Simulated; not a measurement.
# PdC2: one candidate of a structure search, part 2 of 3

Where does this trial cell of PdC2 go when cell and atoms are let free?

DFT PBE, scalar-relativistic, plane waves, PAW. Earlier steps stand in the parts before.

### Step 3. Coarse relaxation

The input, input.yaml:

```yaml
crystal:
  lattice:
    - [5.15357455, 0.0, 0.0]
    - [0.0, 5.15357455, 0.0]
    - [0.0, 0.0, 5.15357455]
  atoms:
    - { symbol: Pd, position: [0.0, 0.5, 0.5] }
    - { symbol: Pd, position: [0.5, 0.0, 0.5] }
    - { symbol: Pd, position: [0.5, 0.5, 0.0] }
    - { symbol: C, position: [0.30561186, 0.5, 0.5] }
    - { symbol: C, position: [0.69438814, 0.5, 0.5] }
    - { symbol: C, position: [0.5, 0.30561186, 0.5] }
    - { symbol: C, position: [0.5, 0.69438814, 0.5] }
    - { symbol: C, position: [0.5, 0.5, 0.30561186] }
    - { symbol: C, position: [0.5, 0.5, 0.69438814] }
basis:
  ecutwfc: 420
kpoints:
  mp_grid: { grid: [4, 4, 4] }
hamiltonian:
  xc: pbe
scf:
  occupations: { method: gaussian, width: 0.1 }
  lower_state_search: "off"
output:
  forces: true
  stress: true
  eigenvalues: true
relax:
  adjacent_minimum: "off"
  f_tol: 0.04
  max_steps: 70
  cell: { stress_tol: 0.4 }
```

Command:

```console
> dft run input.yaml --threads 1 --pin off --max-ram 2560MiB --backend cpu --events-out ev --progress --plain --runs-dir out
```

The log of the run:

```text
Warning: RAYON_NUM_THREADS=1 ignored (pool sized by the plan → 1); use --threads N
Engine: dft, x86_64-unknown-linux-gnu
Pseudopotentials: kind: paw
Pseudopotential: Pd, paw, valence charge 18, recommended cutoff 420 eV (normal), Pd.paw
Pseudopotential: C, paw, valence charge 4, recommended cutoff 420 eV (normal), C.paw
Functional definition: PBE
  parameter kappa = 0.804
  parameter beta = 0.06672455060314922
  exchange = pbe_x(kappa = kappa, mu = beta*pi^2/3)
  correlation = pbe_c(beta = beta)
Crystal: 9 atoms, lattice volume = 136.875 Å³
Basis set: ecut = 420 eV, 2721 PW (Γ), exchange–correlation on 72×72×72 points (8 copies of the dense FFT grid, shifted against one another)
Bands: 48, of which v1, the nominal top of the filled ones, is band 39 counted from 1 (38 counted from 0)
Symmetry: 48 space group operations
Space group: Pm-3m (ITA 221), of the structure as read, at distance tolerance 5.2e-5 Å
k-points: 10 of 64
Non-local potential: Pd, projectors of the file, l = 0: 2, l = 1: 2, l = 2: 2, l = 3: 1
Non-local potential: C, projectors of the file, l = 0: 2, l = 1: 2, l = 2: 1
PAW form: soft (Blöchl's): semilocal exchange-correlation on the pseudo side does not see the compensation charge
PAW one-centre angular grid: Pd, 590 points (default); XC on 64 Gauss nodes
PAW one-centre angular grid: C, 110 points (default); XC on 64 Gauss nodes
Initial density: superposition of atomic densities (neutral atoms: chi_scale 0, normalization atom), corrected by the library's trained network
Initial wavefunctions: pseudopotential atomic-orbital guess
Functional: x = pbe(κ = 0.804, μ = 0.2195149727645171), c = pbe(β = 0.06672455060314922)
SCF iter   1: F=—  HF=-22385.709921 eV  |F-HF|=—  |Δ(HF+E_count)|=         —  Δρ=3.79e-2  dr2=1.19e0  ethr=1.77e-3  ⟨swp⟩=6.4  Hψ=1946  notcnv=0  defer=11
preconditioner: auto → LDOS  [metal: Δε(μ)=0.084 eV  Ē_g=11.103 eV  σ=0.100 eV  W_gap=0.42  n_scr=32 (ndim 8)  ℏωp=23.3 eV  f_vac=0.292  D(μ)=5.97/eV (n_scr^D=56)  β→1.0]
SCF iter   2: F=—  HF=-22385.365486 eV  |F-HF|=—  |Δ(HF+E_count)|=   3.44e-1  Δρ=1.42e-2  dr2=1.96e-1  ethr=1.52e-3  ⟨swp⟩=2.1  Hψ=897  notcnv=0  defer=24
SCF iter   3: F=—  HF=-22385.324015 eV  |F-HF|=—  |Δ(HF+E_count)|=   4.15e-2  Δρ=5.12e-3  dr2=3.23e-2  ethr=2.52e-4  ⟨swp⟩=3.0  Hψ=999  notcnv=0  defer=24
SCF iter   4: F=—  HF=-22385.317775 eV  |F-HF|=—  |Δ(HF+E_count)|=   6.24e-3  Δρ=1.75e-3  dr2=6.01e-3  ethr=4.14e-5  ⟨swp⟩=2.0  Hψ=944  notcnv=0  defer=24
SCF iter   5: F=—  HF=-22385.316847 eV  |F-HF|=—  |Δ(HF+E_count)|=   9.27e-4  Δρ=5.88e-4  dr2=7.96e-4  ethr=7.70e-6  ⟨swp⟩=2.0  Hψ=649  notcnv=0  defer=24
SCF iter   6: F=—  HF=-22385.316709 eV  |F-HF|=—  |Δ(HF+E_count)|=   1.38e-4  Δρ=7.84e-5  dr2=1.82e-5  ethr=1.02e-6  ⟨swp⟩=2.0  Hψ=678  notcnv=0  defer=24
SCF iter   7: F=—  HF=-22385.316776 eV  |F-HF|=—  |Δ(HF+E_count)|=   6.64e-5  Δρ=1.05e-5  dr2=2.89e-7  ethr=2.33e-8  ⟨swp⟩=2.0  Hψ=724  notcnv=0  defer=24
SCF iter   8: F=-22385.316776 eV  HF=-22385.316776 eV  |F-HF|=3.85e-9  |Δ(HF+E_count)|=   1.52e-7  Δρ=3.07e-6  dr2=1.31e-8  ethr=1.28e-10  ⟨swp⟩=13.6  Hψ=2355  notcnv=0
SCF 1 converged in 8 iterations: F = -22385.316776 eV  dr2 = 1.31e-8
relax step   1: F+E_penalty+E_count = -22385.31677574 eV  Δ(F+E_penalty+E_count) = +0.000e0 eV  max|allowed force component| = 7.984e0 eV/Å  Δτ_max = 0.0000 Å  P = +114.363 GPa  Ω = 136.875 Å³  (8 SCF iters, dr2 threshold 1.00e-7 eV, accepted)
Crystal: 9 atoms, lattice volume = 157.887 Å³
Basis set: ecut = 420 eV, 3071 PW (Γ), exchange–correlation on 72×72×72 points (8 copies of the dense FFT grid, shifted against one another)
Initial density: handed on by an earlier stage of this run
Initial wavefunctions: those handed on with the density
SCF iter   1: F=—  HF=-22398.169857 eV  |F-HF|=—  |Δ(HF+E_count)|=         —  Δρ=2.94e-2  dr2=2.55e0  ethr=3.10e-3  ⟨swp⟩=5.6  Hψ=1709  notcnv=0  defer=1
preconditioner: auto → LDOS  [metal: Δε(μ)=0.077 eV  Ē_g=10.447 eV  σ=0.100 eV  W_gap=0.40  n_scr=32 (ndim 8)  ℏωp=21.7 eV  f_vac=0.327  D(μ)=7.27/eV (n_scr^D=80)  β→1.0]
SCF iter   2: F=—  HF=-22397.469079 eV  |F-HF|=—  |Δ(HF+E_count)|=   7.01e-1  Δρ=1.35e-2  dr2=2.76e-1  ethr=3.10e-3  ⟨swp⟩=2.1  Hψ=854  notcnv=0  defer=23
SCF iter   3: F=—  HF=-22397.517857 eV  |F-HF|=—  |Δ(HF+E_count)|=   4.88e-2  Δρ=1.24e-2  dr2=2.61e-1  ethr=3.54e-4  ⟨swp⟩=2.5  Hψ=964  notcnv=0  defer=22
SCF iter   4: F=—  HF=-22397.457958 eV  |F-HF|=—  |Δ(HF+E_count)|=   5.99e-2  Δρ=2.54e-3  dr2=8.57e-3  ethr=3.34e-4  ⟨swp⟩=2.0  Hψ=751  notcnv=0  defer=22
SCF iter   5: F=—  HF=-22397.460752 eV  |F-HF|=—  |Δ(HF+E_count)|=   2.79e-3  Δρ=3.44e-4  dr2=2.00e-4  ethr=1.10e-5  ⟨swp⟩=2.0  Hψ=838  notcnv=0  defer=22
SCF iter   6: F=—  HF=-22397.460693 eV  |F-HF|=—  |Δ(HF+E_count)|=   5.92e-5  Δρ=6.59e-5  dr2=5.39e-6  ethr=2.56e-7  ⟨swp⟩=2.0  Hψ=724  notcnv=0  defer=22
SCF iter   7: F=-22397.460699 eV  HF=-22397.460698 eV  |F-HF|=4.01e-7  |Δ(HF+E_count)|=   5.14e-6  Δρ=1.22e-5  dr2=1.64e-7  ethr=1.15e-9  ⟨swp⟩=13.9  Hψ=2490  notcnv=0
SCF 2 converged in 7 iterations: F = -22397.460699 eV  dr2 = 1.64e-7
relax step   2: F+E_penalty+E_count = -22397.46069853 eV  Δ(F+E_penalty+E_count) = -1.214e1 eV  max|allowed force component| = 4.851e-1 eV/Å  Δτ_max = 0.0341 Å  P = +63.865 GPa  Ω = 157.887 Å³  energy of the carried Pulay correction = -3.317e-2 eV  (7 SCF iters, dr2 threshold 9.00e-7 eV, accepted)
Crystal: 9 atoms, lattice volume = 180.942 Å³
Basis set: ecut = 420 eV, 3575 PW (Γ), exchange–correlation on 72×72×72 points (8 copies of the dense FFT grid, shifted against one another)
SCF iter   1: F=—  HF=-22404.805191 eV  |F-HF|=—  |Δ(HF+E_count)|=         —  Δρ=2.71e-2  dr2=2.61e0  ethr=3.10e-3  ⟨swp⟩=5.9  Hψ=1675  notcnv=0  defer=1
preconditioner: auto → LDOS  [metal: Δε(μ)=0.057 eV  Ē_g=9.803 eV  σ=0.100 eV  W_gap=0.31  n_scr=32 (ndim 8)  ℏωp=20.3 eV  f_vac=0.360  D(μ)=10.58/eV (n_scr^D=92)  β→1.0]
SCF iter   2: F=—  HF=-22404.149621 eV  |F-HF|=—  |Δ(HF+E_count)|=   6.56e-1  Δρ=1.32e-2  dr2=3.78e-1  ethr=3.10e-3  ⟨swp⟩=2.0  Hψ=830  notcnv=0  defer=25
SCF iter   3: F=—  HF=-22404.174724 eV  |F-HF|=—  |Δ(HF+E_count)|=   2.51e-2  Δρ=1.16e-2  dr2=3.13e-1  ethr=4.84e-4  ⟨swp⟩=3.2  Hψ=936  notcnv=0  defer=23
SCF iter   4: F=—  HF=-22404.106485 eV  |F-HF|=—  |Δ(HF+E_count)|=   6.82e-2  Δρ=3.35e-3  dr2=1.74e-2  ethr=4.02e-4  ⟨swp⟩=2.0  Hψ=768  notcnv=0  defer=23
SCF iter   5: F=—  HF=-22404.113151 eV  |F-HF|=—  |Δ(HF+E_count)|=   6.67e-3  Δρ=5.94e-4  dr2=7.50e-4  ethr=2.23e-5  ⟨swp⟩=2.0  Hψ=834  notcnv=0  defer=23
SCF iter   6: F=—  HF=-22404.112937 eV  |F-HF|=—  |Δ(HF+E_count)|=   2.15e-4  Δρ=1.44e-4  dr2=3.09e-5  ethr=9.61e-7  ⟨swp⟩=2.0  Hψ=717  notcnv=0  defer=23
SCF iter   7: F=-22404.112969 eV  HF=-22404.112968 eV  |F-HF|=1.66e-6  |Δ(HF+E_count)|=   3.10e-5  Δρ=2.20e-5  dr2=8.13e-7  ethr=1.15e-9  ⟨swp⟩=12.2  Hψ=2715  notcnv=0
SCF 3 converged in 7 iterations: F = -22404.112969 eV  dr2 = 8.13e-7
relax step   3: F+E_penalty+E_count = -22404.11296921 eV  Δ(F+E_penalty+E_count) = -6.652e0 eV  max|allowed force component| = 9.120e-1 eV/Å  Δτ_max = 0.0134 Å  P = +32.196 GPa  Ω = 180.942 Å³  energy of the carried Pulay correction = -6.456e-2 eV  (7 SCF iters, dr2 threshold 9.00e-7 eV, accepted)
[... from here on, the SCF cycles and remarks between the steps are left out ...]
relax step   4: F+E_penalty+E_count = -22407.33786312 eV  Δ(F+E_penalty+E_count) = -3.225e0 eV  max|allowed force component| = 2.256e-1 eV/Å  Δτ_max = 0.0034 Å  P = +10.610 GPa  Ω = 206.387 Å³  energy of the carried Pulay correction = -9.442e-2 eV  (8 SCF iters, dr2 threshold 9.00e-7 eV, accepted)
relax step   5: F+E_penalty+E_count = -22407.87678777 eV  Δ(F+E_penalty+E_count) = -5.389e-1 eV  max|allowed force component| = 1.079e-1 eV/Å  Δτ_max = 0.0027 Å  P = +1.320 GPa  Ω = 221.738 Å³  energy of the carried Pulay correction = -1.104e-1 eV  (7 SCF iters, dr2 threshold 9.00e-7 eV, accepted)
relax step   6: F+E_penalty+E_count = -22407.88554088 eV  Δ(F+E_penalty+E_count) = -8.753e-3 eV  max|allowed force component| = 7.466e-2 eV/Å  Δτ_max = 0.0013 Å  P = +0.033 GPa  Ω = 224.199 Å³  energy of the carried Pulay correction = -1.129e-1 eV  (6 SCF iters, dr2 threshold 9.00e-7 eV, accepted)
relax step   7: F+E_penalty+E_count = -22407.88560315 eV  Δ(F+E_penalty+E_count) = -6.228e-5 eV  max|allowed force component| = 3.114e-2 eV/Å  Δτ_max = 0.0005 Å  P = -0.018 GPa  Ω = 224.336 Å³  energy of the carried Pulay correction = -1.130e-1 eV  (5 SCF iters, dr2 threshold 3.48e-7 eV, accepted)
relax step   8: F+E_penalty+E_count = -22409.04314518 eV  Δ(F+E_penalty+E_count) = -1.158e0 eV  max|allowed force component| = 6.708e-2 eV/Å  Δτ_max = 0.0000 Å  P = +6.071 GPa  Ω = 224.336 Å³  stress off target by 6.07e0 GPa  SCF on the basis re-selected at this cell (its energy is not comparable with the rows above)  (9 SCF iters)
relax step   9: F+E_penalty+E_count = -22409.34667926 eV  Δ(F+E_penalty+E_count) = -3.035e-1 eV  max|allowed force component| = 7.740e-3 eV/Å  Δτ_max = 0.0065 Å  P = +2.182 GPa  Ω = 236.939 Å³  energy of the carried Pulay correction = -1.503e-2 eV  (7 SCF iters, dr2 threshold 9.00e-7 eV, accepted)
relax step  10: F+E_penalty+E_count = -22409.37237443 eV  Δ(F+E_penalty+E_count) = -2.570e-2 eV  max|allowed force component| = 1.566e-1 eV/Å  Δτ_max = 0.0050 Å  P = -0.932 GPa  Ω = 250.147 Å³  energy of the carried Pulay correction = -3.740e-2 eV  (7 SCF iters, dr2 threshold 9.00e-7 eV, accepted)
relax step  11: F+E_penalty+E_count = -22409.39154215 eV  Δ(F+E_penalty+E_count) = -1.917e-2 eV  max|allowed force component| = 1.765e-2 eV/Å  Δτ_max = 0.0002 Å  P = -0.066 GPa  Ω = 246.326 Å³  energy of the carried Pulay correction = -3.013e-2 eV  (6 SCF iters, dr2 threshold 9.00e-7 eV, accepted)
iter 1 solved again at ethr=2.41e-7 eV; its pass at ethr=3.10e-3 eV (dr2=1.88e-4 eV) is discarded
SCF iter   1: F=—  HF=-22409.415801 eV  |F-HF|=—  |Δ(HF+E_count)|=         —  Δρ=4.19e-4  dr2=8.45e-5  ethr=2.41e-7  ⟨swp⟩=3.1  Hψ=3264  notcnv=0
preconditioner: auto → LDOS  [metal: Δε(μ)=0.024 eV  Ē_g=8.380 eV  σ=0.100 eV  W_gap=0.13  n_scr=56 (ndim 8)  ℏωp=17.4 eV  f_vac=0.444  D(μ)=19.08/eV (n_scr^D=202)  β→1.0]
SCF iter   2: F=—  HF=-22409.422335 eV  |F-HF|=—  |Δ(HF+E_count)|=   6.53e-3  Δρ=8.32e-5  dr2=2.62e-5  ethr=1.08e-7  ⟨swp⟩=3.1  Hψ=921  notcnv=0
SCF iter   3: F=—  HF=-22409.422324 eV  |F-HF|=—  |Δ(HF+E_count)|=   1.09e-5  Δρ=3.39e-5  dr2=3.62e-6  ethr=3.36e-8  ⟨swp⟩=2.0  Hψ=635  notcnv=0
SCF iter   4: F=—  HF=-22409.422251 eV  |F-HF|=—  |Δ(HF+E_count)|=   7.28e-5  Δρ=1.99e-5  dr2=2.00e-6  ethr=4.64e-9  ⟨swp⟩=2.0  Hψ=670  notcnv=0
SCF iter   5: F=—  HF=-22409.422251 eV  |F-HF|=—  |Δ(HF+E_count)|=   3.17e-8  Δρ=4.83e-6  dr2=1.65e-7  ethr=2.57e-9  ⟨swp⟩=2.0  Hψ=598  notcnv=0
SCF iter   6: F=—  HF=-22409.422251 eV  |F-HF|=—  |Δ(HF+E_count)|=   1.48e-7  Δρ=9.34e-7  dr2=8.50e-9  ethr=2.12e-10  ⟨swp⟩=2.0  Hψ=641  notcnv=0
SCF iter   7: F=-22409.422251 eV  HF=-22409.422251 eV  |F-HF|=1.01e-9  |Δ(HF+E_count)|=   1.00e-9  Δρ=6.97e-7  dr2=1.60e-9  ethr=7.38e-12  ⟨swp⟩=6.6  Hψ=1849  notcnv=0
SCF 12 converged in 7 iterations: F = -22409.422251 eV  dr2 = 1.60e-9
relax step  12: F+E_penalty+E_count = -22409.42225133 eV  Δ(F+E_penalty+E_count) = -3.071e-2 eV  max|allowed force component| = 5.577e-3 eV/Å  Δτ_max = 0.0000 Å  P = -0.048 GPa  Ω = 246.326 Å³  stress off target by 4.79e-2 GPa  SCF on the basis re-selected at this cell (its energy is not comparable with the rows above)  (7 SCF iters)
basis re-selected at this cell: Δ(F+E_penalty+E_count) = -3.071e-2 eV, ΔP = +0.018 GPa vs the last step (what re-selecting the basis moved, of the pressure what is left beyond the Pulay correction that the steps carried, after the strain that the cell walked since its last selection, with what the two solves' SCF thresholds leave and, on support functions, any second-order correction that the steps lacked; it is no measure of the basis error at this ecutwfc). This SCF's stress stands 4.79e-2 GPa from its target on what of the cell is left free (relax.cell.stress_tol is 4.00e-1 GPa) and its largest allowed force component is 5.58e-3 eV/Å (relax.f_tol is 4.00e-2 eV/Å): within both
SCF converged after 7 iterations
Free energy (F): -22409.422251 eV
Harris-Foulkes:  -22409.422251 eV  (|F-HF|=1.01e-9)
Internal energy: -22409.326520 eV  (E = F + TS)
E sigma→0 (E₀):  -22409.374386 eV
Entropy (-TS):   -0.095731 eV (-10.637 meV/atom)
Fermi energy:    1.768540 eV
--- Per-component energies (eV) ---
  E_band       = -1498.173629
  E_kinetic    = 2063.599146
  E_local      = -14587.253827  (includes V_loc(G=0)·N_el)
  E_nonlocal   = 817.008443
  E_hartree    = 6107.845856
  E_xc         = -786.058613
  E_vxc        = -980.096345  (∫ρ·V_xc dr)
  E_paw        = -11844.384136  (= ΣΔE_a)
  E_vpaw       = -1027.125696  (= ΣTr[D̂ρ^β])
  E_aug_tail   = 0.000675  (compensation charges beyond the density's cutoff)
  E_ewald      = -4180.084063
  E_smearing   = -0.095731  (= −TS)
  E_closure    = 0.000000  (closes the sum)
  Σ components = -22409.422251   (vs F -22409.422251, Δ=0.00e0)
--- Forces (eV/Å), atoms counted from 1 ---
  atom   1  Pd    -0.00000000     0.00000000    -0.00000000
  atom   2  Pd    -0.00000000    -0.00000000     0.00000000
  atom   3  Pd    -0.00000000    -0.00000000     0.00000000
  atom   4  C      0.00557693    -0.00000000    -0.00000000
  atom   5  C     -0.00557693     0.00000000     0.00000000
  atom   6  C     -0.00000000     0.00557693    -0.00000000
  atom   7  C      0.00000000    -0.00557693     0.00000000
  atom   8  C     -0.00000000    -0.00000000     0.00557693
  atom   9  C      0.00000000     0.00000000    -0.00557693
  max |Σ_I F_I| component: 8.36e-17 eV/Å
--- Stress (GPa, compression-positive) ---
       -0.047909      -0.000000      -0.000000
       -0.000000      -0.047909      -0.000000
       -0.000000      -0.000000      -0.047909
  P = ⅓ Tr σ = -0.0479 GPa (-0.479 kbar)
--- Band table (eV; the first three rows and the last of 10) ---
  k-point 0: bands = ["-81.3966", "-81.3965", "-81.3965", "-47.6617", "-47.6617", "-47.6617", "-46.8994", "-46.8994", "-46.8994", "-46.8994", "-46.8994", "-46.8994", "-21.1595", "-11.7131", "-11.7131", "-11.7131", "-6.3052", "-5.4327", "-5.4327", "-4.7351", "-4.7351", "-4.7351", "-0.3298", "-0.3298", "-0.3298", "0.1952", "0.1952", "0.1952", "0.6219", "0.7559", "0.7559", "0.9011", "0.9011", "0.9011", "0.9190", "0.9190", "0.9190", "1.0279", "1.7383", "1.7383", "3.6277", "3.6277", "3.6277", "5.7982", "5.7982", "5.7982", "6.0565", "7.7281"]
  k-point 1: bands = ["-81.3966", "-81.3965", "-81.3965", "-47.6618", "-47.6618", "-47.6617", "-46.8994", "-46.8994", "-46.8994", "-46.8994", "-46.8994", "-46.8994", "-21.1567", "-11.8005", "-11.7167", "-11.7167", "-6.1759", "-5.4318", "-4.9533", "-4.7344", "-4.6686", "-4.6686", "-1.5593", "-0.3550", "-0.3550", "0.0961", "0.0961", "0.1952", "0.6756", "0.6756", "0.7291", "0.7922", "0.9018", "0.9094", "0.9094", "0.9145", "0.9179", "0.9969", "1.7263", "1.7487", "3.6385", "3.9884", "3.9884", "5.4811", "6.2048", "6.2048", "6.6309", "7.8237"]
  k-point 2: bands = ["-81.3966", "-81.3966", "-81.3965", "-47.6617", "-47.6617", "-47.6617", "-46.8994", "-46.8994", "-46.8994", "-46.8994", "-46.8994", "-46.8994", "-21.1538", "-11.8827", "-11.7204", "-11.7204", "-6.1094", "-5.4309", "-4.7337", "-4.5985", "-4.5985", "-3.5043", "-3.4573", "-0.4092", "-0.4092", "-0.0273", "-0.0273", "0.1952", "0.5526", "0.5526", "0.7362", "0.8486", "0.9033", "0.9070", "0.9070", "0.9091", "0.9456", "1.1176", "1.6102", "1.7147", "3.6489", "4.2489", "4.2489", "5.4434", "6.8545", "7.3766", "7.3766", "7.4578"]
  k-point 9: bands = ["-81.3965", "-81.3965", "-81.3965", "-47.6623", "-47.6614", "-47.6614", "-46.8996", "-46.8996", "-46.8996", "-46.8992", "-46.8992", "-46.8992", "-21.1424", "-11.8960", "-11.8960", "-11.8960", "-4.4734", "-4.4460", "-4.4460", "-4.4460", "-3.5204", "-3.5204", "-3.5204", "-3.0564", "-3.0564", "-0.3237", "-0.3237", "-0.3237", "0.1258", "0.1258", "0.1258", "0.7732", "0.9266", "0.9266", "0.9266", "0.9554", "0.9554", "1.8569", "1.8569", "1.8569", "5.3747", "5.3747", "5.3747", "5.7882", "5.7882", "5.7882", "7.8165", "8.7258"]
--- Relaxed structure (10 steps of the walk, 10 accepted, 2 SCFs on fresh bases) ---
  F+E_penalty+E_count = -22409.42225133 eV   max|allowed force component| = 5.577e-3 eV/Å   (the final SCF, on the basis selected at the relaxed cell)
  cell:  # Å, volume = 246.3259 Å³
    - [6.268592456185343, -4.4456882882938685e-33, -8.987673073807096e-34]
    - [-5.2160602660487635e-33, 6.268592456185343, -1.2839532962581572e-34]
    - [2.953092581393761e-33, -1.2839532962581572e-34, 6.268592456185343]
  atoms:
    - { symbol: Pd, position: [-3.973819369542383e-20, 0.5, 0.5] }
    - { symbol: Pd, position: [0.5, -2.805048966735773e-20, 0.5] }
    - { symbol: Pd, position: [0.5, 0.5, 8.88265506133005e-20] }
    - { symbol: C, position: [0.3185403429996131, 0.5, 0.5] }
    - { symbol: C, position: [0.6814596570003871, 0.5, 0.5] }
    - { symbol: C, position: [0.5, 0.3185403429996131, 0.5] }
    - { symbol: C, position: [0.5, 0.6814596570003871, 0.5] }
    - { symbol: C, position: [0.5, 0.5, 0.3185403429996131] }
    - { symbol: C, position: [0.5, 0.5, 0.6814596570003871] }
```

It took 94 s on 1 thread of Intel Xeon at 2.70GHz, shared host; peak memory 0.51 GiB.

The steps of the relaxation:

| step | E - E(step 1) (eV/cell) | largest force component (eV/Å) | pressure (GPa) | volume (Å³) |
| --- | --- | --- | --- | --- |
| 1 | 0.0000 | 7.9841 | 114.36 | 136.88 |
| 2 | -12.1439 | 0.4851 | 63.87 | 157.89 |
| 3 | -18.7962 | 0.9120 | 32.20 | 180.94 |
| 4 | -22.0211 | 0.2256 | 10.61 | 206.39 |
| 5 | -22.5600 | 0.1079 | 1.32 | 221.74 |
| 6 | -22.5688 | 0.0747 | 0.03 | 224.20 |
| 7 | -22.5688 | 0.0311 | -0.02 | 224.34 |
| 8 | -23.7264 | 0.0671 | 6.07 | 224.34 |
| 9 | -24.0299 | 0.0077 | 2.18 | 236.94 |
| 10 | -24.0556 | 0.1566 | -0.93 | 250.15 |
| 11 | -24.0748 | 0.0176 | -0.07 | 246.33 |
| 12 | -24.1055 | 0.0056 | -0.05 | 246.33 |

Step 1 is the start. Steps 8, 12 each repeat the geometry before them on a plane-wave basis chosen anew, so the energy can jump there without any move.

|  | before | after | change |
| --- | --- | --- | --- |
| a (Å) | 5.154 | 6.269 | +21.6 % |
| b (Å) | 5.154 | 6.269 | +21.6 % |
| c (Å) | 5.154 | 6.269 | +21.6 % |
| volume (Å³/atom) | 15.21 | 27.37 | +80.0 % |
| shortest distance (Å) | 1.417 | 1.609 | +13.5 % |
| space group (0.01 Å) | Pm-3m | Pm-3m | same |

Forces and stress were held to the start's 48 operations: a distortion of lower symmetry was not tested.

(Continued in part 3 of 3.)
